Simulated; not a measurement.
# VPO4: the cost of one run

Method: DFT, PBE, plane-wave PAW, default files, scalar-relativistic, as far as a step names no other.

1 further run of the same task is left out (it didn't finish).

### Step 1. The system as given

Symmetry: Pnma, No. 62, orthorhombic system. Conventional cell: a = 8.650 Å, b = 6.473 Å, c = 4.700 Å, α = 90.00°, β = 90.00°, γ = 90.00°. V (site symmetry -1) is surrounded by 6 O at 1.92 to 2.16 Å. P (site symmetry m) has 4 O at 1.52 to 1.56 Å as nearest neighbours. O (site symmetry m) has 1 P at 1.55 Å and 2 V at 2.16 Å as nearest neighbours. O (site symmetry m) is surrounded by 1 P at 1.56 Å and 2 V at 2.06 Å. O (site symmetry 1) has 1 P at 1.52 Å and 1 V at 1.92 Å as nearest neighbours.

As a file:

```cif
data_structure
_symmetry_space_group_name_H-M 'P 1'
_symmetry_Int_Tables_number 1
_cell_length_a 8.6500
_cell_length_b 6.4733
_cell_length_c 4.6995
_cell_angle_alpha 90.000
_cell_angle_beta 90.000
_cell_angle_gamma 90.000
_cell_volume 263.14
loop_
_atom_site_label
_atom_site_type_symbol
_atom_site_fract_x
_atom_site_fract_y
_atom_site_fract_z
_atom_site_occupancy
V1 V 0.00000 0.50000 0.50000 1
V2 V 0.50000 0.00000 0.00000 1
V3 V 0.00000 0.00000 0.50000 1
V4 V 0.50000 0.50000 0.00000 1
P1 P 0.17695 0.25000 0.97725 1
P2 P 0.32305 0.75000 0.47725 1
P3 P 0.67695 0.25000 0.52275 1
P4 P 0.82305 0.75000 0.02275 1
O1 O 0.11794 0.25000 0.28884 1
O2 O 0.38206 0.75000 0.78884 1
O3 O 0.61794 0.25000 0.21116 1
O4 O 0.88206 0.75000 0.71116 1
O5 O 0.14351 0.75000 0.44599 1
O6 O 0.35649 0.25000 0.94599 1
O7 O 0.64351 0.75000 0.05401 1
O8 O 0.85649 0.25000 0.55401 1
O9 O 0.12143 0.05354 0.83316 1
O10 O 0.12143 0.44646 0.83316 1
O11 O 0.37857 0.55354 0.33316 1
O12 O 0.37857 0.94646 0.33316 1
O13 O 0.62143 0.05354 0.66684 1
O14 O 0.62143 0.44646 0.66684 1
O15 O 0.87857 0.55354 0.16684 1
O16 O 0.87857 0.94646 0.16684 1
```

### Step 2. Gradients at the starting positions

input.yaml reads:

```yaml
crystal:
  lattice:
    - [8.64997224, 0.0, 0.0]
    - [0.0, 6.4733000824, 0.0]
    - [0.0, 0.0, 4.6995138614]
  atoms:
    - { symbol: V, position: [0.0, 0.5, 0.5] }
    - { symbol: V, position: [0.5, 0.0, 0.0] }
    - { symbol: V, position: [0.0, 0.0, 0.5] }
    - { symbol: V, position: [0.5, 0.5, 0.0] }
    - { symbol: P, position: [0.17694737, 0.25, 0.97724652] }
    - { symbol: P, position: [0.32305263, 0.75, 0.47724652] }
    - { symbol: P, position: [0.67694737, 0.25, 0.52275348] }
    - { symbol: P, position: [0.82305263, 0.75, 0.02275348] }
    - { symbol: O, position: [0.1179367, 0.25, 0.28884182] }
    - { symbol: O, position: [0.3820633, 0.75, 0.78884182] }
    - { symbol: O, position: [0.6179367, 0.25, 0.21115818] }
    - { symbol: O, position: [0.8820633, 0.75, 0.71115818] }
    - { symbol: O, position: [0.14350533, 0.75, 0.44599364] }
    - { symbol: O, position: [0.35649467, 0.25, 0.94599364] }
    - { symbol: O, position: [0.64350533, 0.75, 0.05400636] }
    - { symbol: O, position: [0.85649467, 0.25, 0.55400636] }
    - { symbol: O, position: [0.12142594, 0.05354333, 0.83315546] }
    - { symbol: O, position: [0.12142594, 0.44645667, 0.83315546] }
    - { symbol: O, position: [0.37857406, 0.55354333, 0.33315546] }
    - { symbol: O, position: [0.37857406, 0.94645667, 0.33315546] }
    - { symbol: O, position: [0.62142594, 0.05354333, 0.66684454] }
    - { symbol: O, position: [0.62142594, 0.44645667, 0.66684454] }
    - { symbol: O, position: [0.87857406, 0.55354333, 0.16684454] }
    - { symbol: O, position: [0.87857406, 0.94645667, 0.16684454] }
kpoints:
  mp_grid: { grid: [3, 3, 5] }
scf:
  occupations: { method: fermi_dirac, width: 0.02 }
hamiltonian:
  xc: pbe
  pseudopotentials: { kind: paw }
output:
  forces: true
  stress: true
  populations: true
  efg:
    quadrupole_moments_barn: { V: -0.052, O: -0.02558 }
    contact_densities: true
```

Command:

```sh
$ dft run input.yaml --threads 1 --pin off --max-ram 2560MiB --backend cpu --events-out ev --progress --plain --runs-dir out
```

**Question.** How long does this run take on 1 thread of Intel Xeon Platinum 8259CL at 2.50GHz (Skylake/Cascade Lake), shared host, and how much memory does it need?

About 47 s, with a peak of 0.75 GiB.
